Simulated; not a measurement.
# ScGa3: the cost of one run

Method: DFT r²SCAN, scalar-relativistic, plane waves, PAW.

### 1 The structure to begin with

The structure is cubic, space group Pm-3m (No. 221). The conventional cell has a = 4.075 Å, b = 4.075 Å, c = 4.075 Å, α = 90.00°, β = 90.00°, γ = 90.00°. Sc (site symmetry m-3m) is surrounded by 12 Ga at 2.88 Å. Ga (site symmetry 4/mmm) is surrounded by 4 Sc at 2.88 Å and 8 Ga at 2.88 Å.

As a file:

```xyz
4
Lattice="4.0749 0.0000 0.0000 0.0000 4.0749 0.0000 0.0000 0.0000 4.0749" Properties=species:S:1:pos:R:3 pbc="T T T"
Sc    0.0000    0.0000    0.0000
Ga    0.0000    2.0375    2.0375
Ga    2.0375    0.0000    2.0375
Ga    2.0375    2.0375    0.0000
```

This cell comes from an earlier session at r²SCAN: 16.916 Å³/atom at 0.00 GPa, on a 10×10×10 mesh.

### 2 Field gradients and densities at the nuclei

Contents of input.yaml:

```yaml
crystal:
  lattice:
    - [4.0749244659, 0.0, 0.0]
    - [0.0, 4.0749244659, 0.0]
    - [0.0, 0.0, 4.0749244659]
  atoms:
    - { symbol: Sc, position: [0.0, 0.0, 0.0] }
    - { symbol: Ga, position: [0.0, 0.5, 0.5] }
    - { symbol: Ga, position: [0.5, 0.0, 0.5] }
    - { symbol: Ga, position: [0.5, 0.5, 0.0] }
basis:
  ecutwfc: 500
  ecutrho_ratio: 4
kpoints:
  mp_grid: { grid: [10, 10, 10] }
hamiltonian:
  xc: r2scan
scf:
  occupations: { method: gaussian, width: 0.05 }
output:
  forces: true
  stress: true
  eigenvalues: true
  efg:
    contact_densities: true
    quadrupole_moments_barn: { Sc: -0.22, Ga: 0.107 }
```

Launch:

```console
dft run input.yaml --threads 2 --pin off --max-ram 5120MiB --backend cpu --events-out ev --progress --plain --runs-dir out
```

What time and memory should one allow on 2 threads of Arm Neoverse V1, shared host?

About 10 s, with a peak of 0.56 GiB.
